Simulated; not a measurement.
# N on a Nb(100) slab cut from the Fm-3m phase: an adsorbate moved over the surface

Method: DFT PBE, scalar-relativistic, plane waves, PAW.

## (1) The starting structure

Symmetry: Fm-3m, No. 225, cubic system. The conventional cell has a = 4.230 Å, b = 4.230 Å, c = 4.230 Å, α = 90.00°, β = 90.00°, γ = 90.00°. Nb (site symmetry m-3m) has 12 Nb at 2.99 Å as nearest neighbours.

Structure file:

```
CELL_PARAMETERS angstrom
0.00000 2.11500 2.11500
2.11500 0.00000 2.11500
2.11500 2.11500 0.00000
ATOMIC_POSITIONS crystal
Nb 0.00000 0.00000 0.00000
```

Source of the structure: the Crystallography Open Database.

## (7) The grid

Atoms count from 1 in the order of the input.

N is moved over the surface cell; relaxed at each place: the height of the adsorbate's atoms; substrate rigid; the origin of the map has the adsorbate above Nb3.

First coordinate, position of N4 along the first surface vector, from above Nb3: 6 values from 0.000 to 0.833, periodic. Second coordinate, position of N4 along the second surface vector, from above Nb3: 6 values from 0.000 to 0.833, periodic.

Relaxed at each point: the height of the adsorbate's atoms; substrate rigid. Points are written as (first, second).

The two vectors of the plane (Å): (2.983, 0.000, 0.000); (0.000, 2.983, 0.000).

(The set-up runs are not shown.)

## (8) Grid point (0/6, 0/6) of the map's two axes

input.yaml reads:

```yaml
crystal:
  lattice:
    - [2.9829001615, 0.0, 0.0]
    - [0.0, 2.9829001615, 0.0]
    - [0.0, 0.0, 19.7446861459]
  atoms:
    - { symbol: Nb, position: [0.5, 0.5, 0.2025861526] }
    - { symbol: Nb, position: [0.0, 0.0, 0.3100743693] }
    - { symbol: Nb, position: [0.5, 0.5, 0.4175648114] }
    - { symbol: "N", position: [0.5, 0.5, 0.5370906414] }
basis:
  ecutwfc: 420
kpoints:
  mp_grid: { grid: [9, 9, 1] }
hamiltonian:
  xc: pbe
scf:
  occupations: { method: gaussian, width: 0.1 }
output:
  forces: true
  eigenvalues: true
relax:
  adjacent_minimum: "off"
  f_tol: 0.025
  max_steps: 16
  constraints: [{ sites: [0, 1, 2] }, { sites: [3], fix: xy }]
efield:
  axis: 3
  dipole_correction: true
  ramp_width: 0.04
```

Started as:

```bash
> dft run input.yaml --threads 1 --pin off --max-ram 3072MiB --backend cpu --events-out ev --progress --plain --runs-dir out
```

**Question.** How long does this run take on 1 thread of Arm Neoverse V1, shared host, and how much memory does it need?

About 61 s, with a peak of 0.37 GiB.
